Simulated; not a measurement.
Runs of the program on GaSn. Symmetry: Fmmm, No. 69, orthorhombic system. The conventional cell has a = 5.459 Å, b = 5.806 Å, c = 6.196 Å, α = 90.00°, β = 90.00°, γ = 90.00°. Around Ga (site symmetry mmm) lie 6 Sn at 2.73 to 3.10 Å. Sn (site symmetry mmm) is surrounded by 6 Ga at 2.73 to 3.10 Å. The cell was built by a generator and needn't be a form met in nature.

| level | cell | cutoff (eV) | target pressure (GPa) | gap on the mesh (eV) | pressure (GPa) | relaxed volume (Å³/atom) |
| --- | --- | --- | --- | --- | --- | --- |
| PBEsol | relaxed to 5 GPa | 420 | 5 | none | 5.0 | - |
| PBEsol | relaxed to 2 GPa | 420 | 2 | none | 2.0 | - |
| r2SCAN | relaxed | 500 | - | none | 0.0 | 23.55 |
| PBEsol | relaxed to 10 GPa | 420 | 10 | none | 10.0 | - |
| PBEsol | relaxed | 420 | - | none | 0.0 | 23.08 |
| PBEsol | relaxed to 30 GPa | 420 | 30 | none | 30.0 | - |
| PBEsol | relaxed to 20 GPa | 420 | 20 | none | 20.0 | - |
| BLYP | relaxed | 420 | - | none | 0.0 | (a) |

Alike in all rows: task relaxation of cell and atoms; potentials or basis built-in PAW; no spin polarisation; k mesh 8 × 8 × 8; smearing fermi-dirac 0.05 eV.

Problem. Estimate the missing entries.

Solution. (a) 27.00.

Caveats: the plane-wave basis is chosen anew once the cell has moved, so the energies of steps on either side of that aren't comparable; the PAW data sets come from PBE, with cores solved anew for the run's functional, which leaves a small shift of forces and pressure; the volume moved by over 15 % (some runs).

A k mesh can miss the band edges, and the runs leave out spin-orbit coupling on Ga, Sn.

A gap of «none» marks a metal or a gap under the smearing width.

Wall time of the runs with 2 atoms in the input: BLYP cell relaxation, 17 s; PBEsol cell relaxation (6 runs), 14 to 23 s each; r2SCAN cell relaxation, 40 s. They ran on 2 threads of Arm Neoverse V2. Launch command: `dft run input.yaml --threads 2 --pin off --max-ram 5632MiB --backend cpu --events-out ev --progress --plain --runs-dir out`. Each time covers all that its run computed. The hosts were shared, and the program was a development build.
